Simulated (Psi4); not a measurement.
# InH3Cl− ([InClH3]-): M06-2X/def2-SVP (core potential, sweep point 6)

Aim: the vertical singlet–triplet gap of InH3Cl− ([InClH3]-) at M06-2X/def2-SVP (core potential, sweep point 6), from 2 runs. 

Program for the calculation: Psi4 1.11.

### 1 The molecule

InH3Cl−: 5 atoms, total charge -1, spin state singlet. SMILES: `[H][In-]([H])([H])[Cl]`. Geometry: a GFN2-xTB relaxation, a rough one for these elements and not checked as a minimum.

Bond lengths: In1–Cl2 2.339 Å, In1–H3 1.697 Å, In1–H4 1.696 Å, In1–H5 1.697 Å. Angles: Cl2–In1–H3 106.6°, Cl2–In1–H4 106.7°, Cl2–In1–H5 106.7°, H3–In1–H4 111.9°, H3–In1–H5 112.2°, H4–In1–H5 112.2°.

### 2 A single-point energy at M06-2X/def2-SVP (core potential, sweep point 6)

calc.py reads:

```python
import psi4

psi4.set_memory(1600000000)
psi4.set_num_threads(1)
psi4.core.set_output_file('psi4.out', False)

molecule = psi4.geometry("""
-1 1
In    -0.00406291     0.00117163    -0.33202488
Cl     0.02418849    -0.03845593     4.08868703
H      3.06284921     0.02528454    -1.26787395
H     -1.54596605     2.66638466    -1.22064969
H     -1.53700874    -2.65438490    -1.26811961
units au
symmetry c1
""")

psi4.set_options({
    'basis': 'def2-SVP',
    'reference': 'rks',
    'puream': True,
    'scf_type': 'pk',
    'dft_radial_points': 99,
    'dft_spherical_points': 590,
})

e_tot, wfn = psi4.energy('M06-2X', return_wfn=True)
print(f'M06-2X energy: {e_tot:.10f} Eh')
for k, v in sorted(psi4.core.scalar_variables().items()):
    print(f'{k:45s} {v:18.10f}')
```

Started as:

```console
python calc.py
```

psi4.out:

```text
[...]
    !!!  WARNING: ECP capability is in beta. Please check occupations closely.  !!!
[...]
  Running in c1 symmetry.
[...]
  Nuclear repulsion =  109.245162326326792
[...]
  Multiplicity = 1
[...]
  Nalpha       = 21
  Nbeta        = 21
[...]
    Number of basis functions: 59
[...]
   @RKS iter   1:  -651.88009199543603   -1.13007e+00   6.01380e-03 DIIS/ADIIS
[...]
   @RKS iter   7:  -651.96035634616328   -6.05337e-09   4.10665e-07 DIIS
[...]
    Orbital Energies [Eh]
    ---------------------
    Doubly Occupied:
       1A   -102.387802     2A     -9.557556     3A     -7.282437
       4A     -7.279571     5A     -7.279570     6A     -4.662858
       7A     -3.042095     8A     -3.038188     9A     -3.038171
      10A     -0.697302    11A     -0.665410    12A     -0.665367
      13A     -0.657215    14A     -0.657183    15A     -0.633844
      16A     -0.294229    17A     -0.176162    18A     -0.176069
      19A     -0.175029    20A     -0.122744    21A     -0.122413
[...]
  @RKS Final Energy:  -651.96035634616328
   => Energetics <=
    Nuclear Repulsion Energy =            109.2451623263267919
    One-Electron Energy =               -1199.1994823419713612
    Two-Electron Energy =                 460.1717717327168202
    DFT Exchange-Correlation Energy =     -22.1778080632355845
    Empirical Dispersion Energy =           0.0000000000000000
    VV10 Nonlocal Energy =                  0.0000000000000000
    Total Energy =                       -651.9603563461632803
[...]
 Multipole Moments:
 ------------------------------------------------------------------------------------
     Multipole            Electronic (a.u.)      Nuclear  (a.u.)        Total (a.u.)
 ------------------------------------------------------------------------------------
 L = 1.  Multiply by 2.5417464519 to convert [e a0] to [Debye]
 Dipole X            :         -0.2156223            0.2095657           -0.0060566
 Dipole Y            :          0.2770922           -0.2774339           -0.0003417
 Dipole Z            :        -32.0011870           31.6841329           -0.3170541
 Magnitude           :                                                    0.3171121
[...]
```

Standard output:

```text
M06-2X energy: -651.9603563462 Eh
CURRENT ENERGY                                   -651.9603563462
CURRENT REFERENCE ENERGY                         -651.9603563462
DD SOLVATION ENERGY                                 0.0000000000
DFT FUNCTIONAL TOTAL ENERGY                      -651.9603563462
DFT TOTAL ENERGY                                 -651.9603563462
DFT VV10 ENERGY                                     0.0000000000
DFT XC ENERGY                                     -22.1778080632
GRID ELECTRONS ALPHA                               21.0000002830
GRID ELECTRONS BETA                                21.0000002830
GRID ELECTRONS TOTAL                               42.0000005660
NUCLEAR REPULSION ENERGY                          109.2451623263
ONE-ELECTRON ENERGY                             -1199.1994823420
PCM POLARIZATION ENERGY                             0.0000000000
PE ENERGY                                           0.0000000000
SCF ITERATION ENERGY                             -651.9603563462
SCF ITERATIONS                                      7.0000000000
SCF TOTAL ENERGY                                 -651.9603563462
TWO-ELECTRON ENERGY                               460.1717717327
XC GRID RADIAL POINTS                              99.0000000000
XC GRID SPHERICAL POINTS                          590.0000000000
XC GRID TOTAL POINTS                           277904.0000000000
```

It took 9.9 s on 1 thread of Intel Xeon Platinum 8488C (Sapphire Rapids), shared host; peak memory 1.3 GiB.

### 3 The triplet

run.py reads:

```python
import psi4

psi4.set_memory('1600 MB')
psi4.set_num_threads(1)
psi4.set_output_file('psi4.out', False)

molecule = psi4.geometry("""
-1 3
In    -0.00406291     0.00117163    -0.33202488
Cl     0.02418849    -0.03845593     4.08868703
H      3.06284921     0.02528454    -1.26787395
H     -1.54596605     2.66638466    -1.22064969
H     -1.53700874    -2.65438490    -1.26811961
units au
symmetry c1
""")

options = {'basis': 'def2-SVP', 'reference': 'uks', 'puream': True, 'scf_type': 'pk', 'dft_radial_points': 99, 'dft_spherical_points': 590, 'maxiter': 150}
psi4.set_options(options)

e_tot, wfn = psi4.energy('m06-2x', molecule=molecule, return_wfn=True)
print('E =', round(e_tot, 9))
for k, v in sorted(psi4.core.scalar_variables().items()):
    print(f'{k:45s} {v:18.10f}')
```

Started as:

```console
python run.py
```

psi4.out:

```text
[...]
    !!!  WARNING: ECP capability is in beta. Please check occupations closely.  !!!
[...]
  Running in c1 symmetry.
[...]
  Nuclear repulsion =  109.245162326326792
[...]
  Multiplicity = 3
[...]
  Nalpha       = 22
  Nbeta        = 20
[...]
    Number of basis functions: 59
[...]
   @UKS iter   1:  -651.63001291021794   -8.79995e-01   6.34226e-03 ADIIS/DIIS
[...]
   @UKS iter  29:  -651.73166989213314   -6.31725e-08   4.24551e-07 DIIS
[...]
   @S^2 Observed:                2.012798529E+00
[...]
    Orbital Energies [Eh]
    ---------------------
    Alpha Occupied:
       1A   -102.427462     2A     -9.597084     3A     -7.323208
       4A     -7.320452     5A     -7.317338     6A     -4.704165
       7A     -3.085444     8A     -3.079217     9A     -3.077313
      10A     -0.736929    11A     -0.712892    12A     -0.706092
      13A     -0.698809    14A     -0.695669    15A     -0.674735
      16A     -0.356669    17A     -0.244704    18A     -0.216435
      19A     -0.207068    20A     -0.192358    21A     -0.158927
      22A      0.094788
    Alpha Virtual:
      23A      0.224493    24A      0.230453    25A      0.271389
[...]
  @UKS Final Energy:  -651.73166989213314
   => Energetics <=
    Nuclear Repulsion Energy =            109.2451623263267919
    One-Electron Energy =               -1197.4757758317809930
    Two-Electron Energy =                 458.6129408246704884
    DFT Exchange-Correlation Energy =     -22.1139972113495240
    Empirical Dispersion Energy =           0.0000000000000000
    VV10 Nonlocal Energy =                  0.0000000000000000
    Total Energy =                       -651.7316698921332545
[...]
 Multipole Moments:
 ------------------------------------------------------------------------------------
     Multipole            Electronic (a.u.)      Nuclear  (a.u.)        Total (a.u.)
 ------------------------------------------------------------------------------------
 L = 1.  Multiply by 2.5417464519 to convert [e a0] to [Debye]
 Dipole X            :          0.3102040            0.2095657            0.5197698
 Dipole Y            :          0.1603302           -0.2774339           -0.1171037
 Dipole Z            :        -31.1747636           31.6841329            0.5093692
 Magnitude           :                                                    0.7371098
[...]
```

The script printed:

```text
E = -651.731669892
CURRENT ENERGY                                   -651.7316698921
CURRENT REFERENCE ENERGY                         -651.7316698921
DD SOLVATION ENERGY                                 0.0000000000
DFT FUNCTIONAL TOTAL ENERGY                      -651.7316698921
DFT TOTAL ENERGY                                 -651.7316698921
DFT VV10 ENERGY                                     0.0000000000
DFT XC ENERGY                                     -22.1139972113
GRID ELECTRONS ALPHA                               22.0000002736
GRID ELECTRONS BETA                                20.0000002644
GRID ELECTRONS TOTAL                               42.0000005380
NUCLEAR REPULSION ENERGY                          109.2451623263
ONE-ELECTRON ENERGY                             -1197.4757758318
PCM POLARIZATION ENERGY                             0.0000000000
PE ENERGY                                           0.0000000000
SCF ITERATION ENERGY                             -651.7316698921
SCF ITERATIONS                                     29.0000000000
SCF TOTAL ENERGY                                 -651.7316698921
TWO-ELECTRON ENERGY                               458.6129408247
XC GRID RADIAL POINTS                              99.0000000000
XC GRID SPHERICAL POINTS                          590.0000000000
XC GRID TOTAL POINTS                           277904.0000000000
```

Run time: 36 s. Hardware: 1 thread of Intel Xeon Platinum 8488C (Sapphire Rapids), shared host; peak memory 1.3 GiB.

### 4 Outcome

Level: M06-2X/def2-SVP (core potential, sweep point 6).

| quantity | value |
| --- | --- |
| singlet: total energy | -651.96036 Eh |
| singlet: HOMO energy | -3.33 eV |
| singlet: LUMO energy | 5.66 eV |
| singlet: HOMO–LUMO gap (to an unbound level, set by the basis) | 8.99 eV |
| triplet: total energy | -651.73167 Eh |
| triplet: HOMO energy (highest over α and β) | 2.58 eV |
| triplet: ⟨S²⟩ | 2.013 |
| vertical energy of the triplet above the singlet | 6.223 eV |

At this shape the triplet lies 6.22 eV (600 kJ/mol) above the singlet. For an anion a state so high probably lies above electron detachment. The HOMO (triplet) lies at positive energy, 2.58 eV; only total energies tell whether the electron is bound.
